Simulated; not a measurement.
**C8H5: harmonic frequencies at the relaxed geometry, by script**

Wanted for C8H5: harmonic frequencies at the relaxed geometry. SMILES: [C]#Cc1ccccc1.

All numbers are computed with the Python package of the program. Level of theory: r2SCAN/6-31G*.

## 1. The structure

Bond lengths: C1–C2 1.206 Å, C2–C3 1.440 Å, C3–C4 1.402 Å, C4–C5 1.399 Å, C5–C6 1.398 Å, C6–C7 1.398 Å, C3–C8 1.402 Å, C7–C8 1.399 Å, C4–H9 1.083 Å, C5–H10 1.082 Å, C6–H11 1.082 Å, C7–H12 1.082 Å, C8–H13 1.083 Å. Angles (14 of 19 angles, heavy atoms first): C1–C2–C3 180.0°, C2–C3–C4 120.1°, C2–C3–C8 120.1°, C4–C3–C8 119.8°, C3–C4–C5 120.0°, C4–C5–C6 120.1°, C5–C6–C7 120.0°, C6–C7–C8 120.1°, C3–C8–C7 120.0°, C3–C4–H9 120.5°, C5–C4–H9 119.5°, C4–C5–H10 120.0°, C6–C5–H10 120.0°, C5–C6–H11 120.0°.

The script holds or builds the structure itself.

## 2. The code

Contents of freq_c8h5.py:

```python
# -*- coding: utf-8 -*-
from dataclasses import dataclass

import dft
from ase import Atoms
from ase.thermochemistry import IdealGasThermo
import numpy as np


@dataclass(frozen=True)
class Options:
    basis_set: str = '6-31G*'
    functional: str = 'r2SCAN'


cfg = Options()

atoms = Atoms(['C', 'C', 'C', 'C', 'C', 'C', 'C', 'C', 'H', 'H', 'H', 'H', 'H'], positions=[
    [3.6335, 0.4849, 0.571],
    [2.4526, 0.3273, 0.3854],
    [1.0426, 0.1391, 0.1638],
    [0.1677, 1.2322, 0.2354],
    [-1.2021, 1.0477, 0.0198],
    [-1.7007, -0.2269, -0.2673],
    [-0.83, -1.3188, -0.3391],
    [0.5404, -1.1377, -0.1241],
    [0.5438, 2.2238, 0.4571],
    [-1.8769, 1.8921, 0.0752],
    [-2.7607, -0.3684, -0.4338],
    [-1.2168, -2.305, -0.5614],
    [1.2066, -1.9902, -0.182],
])
molecule = dft.Crystal.molecule_from_ase(atoms)

base = (
    molecule.calculation()
    .basis(gaussian=cfg.basis_set)
    .functional(cfg.functional)
    .spin('collinear', total=1)
)
symbols = [site.symbol for site in molecule.cartesian_sites]
start = np.array([site.position_ang for site in molecule.cartesian_sites], dtype=float)
data = base.relax(force_tolerance=0.003).run(threads=1).report
end = np.array(data['positions_ang'])

print('final positions (A) and the move of each atom')
for symbol, xyz, old in zip(symbols, end, start):
    print(f'{symbol:2s} {xyz[0]:10.5f} {xyz[1]:10.5f} {xyz[2]:10.5f}   {np.linalg.norm(xyz - old):7.4f}')

minimum = dft.Crystal.molecule()
for symbol, place in zip(symbols, end):
    minimum = minimum.atom(symbol, place.tolist())
vibrating = minimum.calculation()
vibrating = vibrating.basis(gaussian=cfg.basis_set).functional(cfg.functional)
vibrating = vibrating.spin('collinear', total=1).phonons(temperatures=(298.15, 498.15, 100))
vib = vibrating.run(threads=1).report['vibrations']
sums = vib['harmonic_sums']
modes = [m['omega_inv_cm'] for m in sums['modes_at_gamma'] if m['rigid_motion'] == 'no']
print('frequencies (1/cm):', ' '.join(f'{w:.0f}' for w in modes))
print('imaginary modes:', sum(w < 0 for w in modes), ' zero-point energy:', round(sums['zero_point_energy_ev'], 4), 'eV')
gas = IdealGasThermo(vib_energies=[w / 8065.544 for w in modes if w > 0], geometry='linear' if len(modes) == 3 * len(symbols) - 5 else 'nonlinear',
                     atoms=Atoms(symbols, positions=end), symmetrynumber=1, spin=0.5)
print(f'H(298 K) - E = {gas.get_enthalpy(298.15, verbose=False):.4f} eV')
print(f'S(298 K, 1 bar) = {96485.33 * gas.get_entropy(298.15, 1e5, verbose=False):.1f} J/(mol K) with symmetry number 1')
```

## 3. What the engine is handed

The engine receives this input (first run):

```yaml
crystal:
  periodic: [false, false, false]
  atoms:
    - { symbol: C, position_ang: [3.6335, 0.4849, 0.571] }
    - { symbol: C, position_ang: [2.4526, 0.3273, 0.3854] }
    - { symbol: C, position_ang: [1.0426, 0.1391, 0.1638] }
    - { symbol: C, position_ang: [0.1677, 1.2322, 0.2354] }
    - { symbol: C, position_ang: [-1.2021, 1.0477, 0.0198] }
    - { symbol: C, position_ang: [-1.7007, -0.2269, -0.2673] }
    - { symbol: C, position_ang: [-0.83, -1.3188, -0.3391] }
    - { symbol: C, position_ang: [0.5404, -1.1377, -0.1241] }
    - { symbol: H, position_ang: [0.5438, 2.2238, 0.4571] }
    - { symbol: H, position_ang: [-1.8769, 1.8921, 0.0752] }
    - { symbol: H, position_ang: [-2.7607, -0.3684, -0.4338] }
    - { symbol: H, position_ang: [-1.2168, -2.305, -0.5614] }
    - { symbol: H, position_ang: [1.2066, -1.9902, -0.182] }
basis:
  gaussian:
    orbitals: "6-31G*"
hamiltonian:
  xc: r2scan
magnetization:
  spin_polarized: true
  initial_magnetization: 1.0
relax:
  f_tol: 0.003
```

## 4. The run

Command:

```console
$ python freq_c8h5.py
```

The program printed:

```text
final positions (A) and the move of each atom
C     3.61544    0.45570    0.74479    0.1772
C     2.44082    0.34325    0.26792    0.1191
C     1.05742    0.14829    0.11882    0.0482
C     0.15990    1.24604    0.20925    0.0306
C    -1.20167    1.05258    0.02562    0.0076
C    -1.69857   -0.22975   -0.24654    0.0211
C    -0.82776   -1.32484   -0.33496    0.0077
C     0.53596   -1.14506   -0.15342    0.0305
H     0.56519    2.23175    0.42306    0.0410
H    -1.88478    1.89649    0.09425    0.0211
H    -2.76758   -0.37641   -0.38810    0.0469
H    -1.22214   -2.31679   -0.54479    0.0211
H     1.22778   -1.98116   -0.21591    0.0410
frequencies (1/cm): 129 141 330 387 474 484 517 621 682 769 783 843 936 970 995 1008 1045 1107 1190 1191 1225 1326 1381 1473 1508 1592 1623 1804 3183 3193 3203 3215 3217
imaginary modes: 0  zero-point energy: 2.6374 eV
H(298 K) - E = 2.8367 eV
S(298 K, 1 bar) = 339.3 J/(mol K) with symmetry number 1
```

It took 11 min on 1 thread of Intel Xeon 6975P-C (Granite Rapids), shared host; peak memory 0.54 GiB.

## 5. What changed from run to run

The engine's inputs for the other runs:

Run 2, against run 1:

```diff
@@ -4,13 +4,13 @@
-    - { symbol: C, position_ang: [3.6335, 0.4849, 0.571] }
-    - { symbol: C, position_ang: [2.4526, 0.3273, 0.3854] }
-    - { symbol: C, position_ang: [1.0426, 0.1391, 0.1638] }
-    - { symbol: C, position_ang: [0.1677, 1.2322, 0.2354] }
-    - { symbol: C, position_ang: [-1.2021, 1.0477, 0.0198] }
-    - { symbol: C, position_ang: [-1.7007, -0.2269, -0.2673] }
-    - { symbol: C, position_ang: [-0.83, -1.3188, -0.3391] }
-    - { symbol: C, position_ang: [0.5404, -1.1377, -0.1241] }
-    - { symbol: H, position_ang: [0.5438, 2.2238, 0.4571] }
-    - { symbol: H, position_ang: [-1.8769, 1.8921, 0.0752] }
-    - { symbol: H, position_ang: [-2.7607, -0.3684, -0.4338] }
-    - { symbol: H, position_ang: [-1.2168, -2.305, -0.5614] }
-    - { symbol: H, position_ang: [1.2066, -1.9902, -0.182] }
+    - { symbol: C, position_ang: [3.6154363749402045, 0.4556979713765288, 0.7447906379905092] }
+    - { symbol: C, position_ang: [2.4408239261592275, 0.34325314744230684, 0.267922100843369] }
+    - { symbol: C, position_ang: [1.0574167829419536, 0.1482890317505778, 0.11882133109885054] }
+    - { symbol: C, position_ang: [0.15989853417026959, 1.2460413770908814, 0.20924508308989984] }
+    - { symbol: C, position_ang: [-1.2016695493709608, 1.0525832030408444, 0.025620582642240736] }
+    - { symbol: C, position_ang: [-1.6985686246398641, -0.22974540656486378, -0.24654201548140914] }
+    - { symbol: C, position_ang: [-0.8277595214947568, -1.3248351989376137, -0.33496183626991] }
+    - { symbol: C, position_ang: [0.5359604318089866, -1.145057947365995, -0.15341500406618958] }
+    - { symbol: H, position_ang: [0.5651887512288513, 2.2317451800959898, 0.42305966255783817] }
+    - { symbol: H, position_ang: [-1.884783184362064, 1.8964941257376458, 0.0942509172811976] }
+    - { symbol: H, position_ang: [-2.767584384529179, -0.3764063460883641, -0.38809627573846506] }
+    - { symbol: H, position_ang: [-1.2221355053049554, -2.3167943603906758, -0.5447856041583179] }
+    - { symbol: H, position_ang: [1.2277759684522864, -1.9811647771872618, -0.21590957978961342] }
@@ -25,2 +25,5 @@
-relax:
-  f_tol: 0.003
+phonons:
+  temperatures:
+    t_min: 298.15
+    t_max: 498.15
+    t_step: 100.0
```

## 6. The runs side by side

The 2 runs, in the order started:

```csv
run,kind of run,energy from run 2 (eV),<S²>,SCF cycles in all,CPU time (s)
1,relaxation,0.0000,0.79,246,170
2,phonons,0.0000,0.79,763,490
```

## 7. The relaxation of run 1, step by step

Step by step:

| step | energy from step 1 (eV) | largest force component (eV/Å) |
| --- | --- | --- |
| 1 | 0.0000 | 4.1054 |
| 2 | -0.1504 | 2.5613 |
| 3 | -0.1986 | 2.4274 |
| 4 | -0.2368 | 0.2244 |
| 5 | -0.2469 | 0.2868 |
| 6 | -0.2506 | 0.1684 |
| 7 | -0.2515 | 0.0189 |
| 8 | -0.2515 | 0.0027 |

Step 1 is the start.

Before: Bond lengths: C1–C2 1.206 Å, C2–C3 1.440 Å, C3–C4 1.402 Å, C4–C5 1.399 Å, C5–C6 1.398 Å, C6–C7 1.398 Å, C3–C8 1.402 Å, C7–C8 1.399 Å, C4–H9 1.083 Å, C5–H10 1.082 Å, C6–H11 1.082 Å, C7–H12 1.082 Å, C8–H13 1.083 Å. Angles (14 of 19 angles, heavy atoms first): C1–C2–C3 180.0°, C2–C3–C4 120.1°, C2–C3–C8 120.1°, C4–C3–C8 119.8°, C3–C4–C5 120.0°, C4–C5–C6 120.1°, C5–C6–C7 120.0°, C6–C7–C8 120.1°, C3–C8–C7 120.0°, C3–C4–H9 120.5°, C5–C4–H9 119.5°, C4–C5–H10 120.0°, C6–C5–H10 120.0°, C5–C6–H11 120.0°.

After: Bond lengths: C1–C2 1.273 Å, C2–C3 1.405 Å, C3–C4 1.421 Å, C4–C5 1.387 Å, C5–C6 1.402 Å, C6–C7 1.402 Å, C3–C8 1.421 Å, C7–C8 1.387 Å, C4–H9 1.087 Å, C5–H10 1.088 Å, C6–H11 1.088 Å, C7–H12 1.088 Å, C8–H13 1.087 Å. Angles (14 of 19 angles, heavy atoms first): C1–C2–C3 163.9°, C2–C3–C4 120.5°, C2–C3–C8 120.5°, C4–C3–C8 118.9°, C3–C4–C5 120.2°, C4–C5–C6 120.1°, C5–C6–C7 120.4°, C6–C7–C8 120.1°, C3–C8–C7 120.2°, C3–C4–H9 118.5°, C5–C4–H9 121.2°, C4–C5–H10 120.0°, C6–C5–H10 119.9°, C5–C6–H11 119.8°.

## 8. Harmonic frequencies

Frequencies (cm⁻¹; negative: imaginary): 129, 141, 330, 387, 474, 484, 517, 621, 682, 769, 783, 843, 936, 970, 995, 1008, 1045, 1107, 1190, 1191, 1225, 1326, 1381, 1473, 1508, 1592, 1623, 1804, 3183, 3193, 3203, 3215, 3217.

## 9. What came out

| quantity | value |
| --- | --- |
| runs compared | 2 |
| moves of the relaxation of run 1 | 7 |
| energy gained in run 1 | 0.252 eV |
| last largest force component of run 1 | 0.0027 eV/Å |
| highest frequency | 3217 cm⁻¹ |
| imaginary modes | 0 |
| zero-point energy | 2.637 eV |

Run 1: The relaxation took 7 moves; the largest shift is 0.177 Å, of atom 1 (C). All frequencies are real, so the geometry is a minimum. The values are harmonic; measured fundamentals also hold anharmonic shifts, mostly downward for stretches. What to keep in mind:
- The frequencies are harmonic and unscaled, in a modest basis.
- The entropy takes a symmetry number of 1; a symmetric molecule's is lower by R ln(sigma).
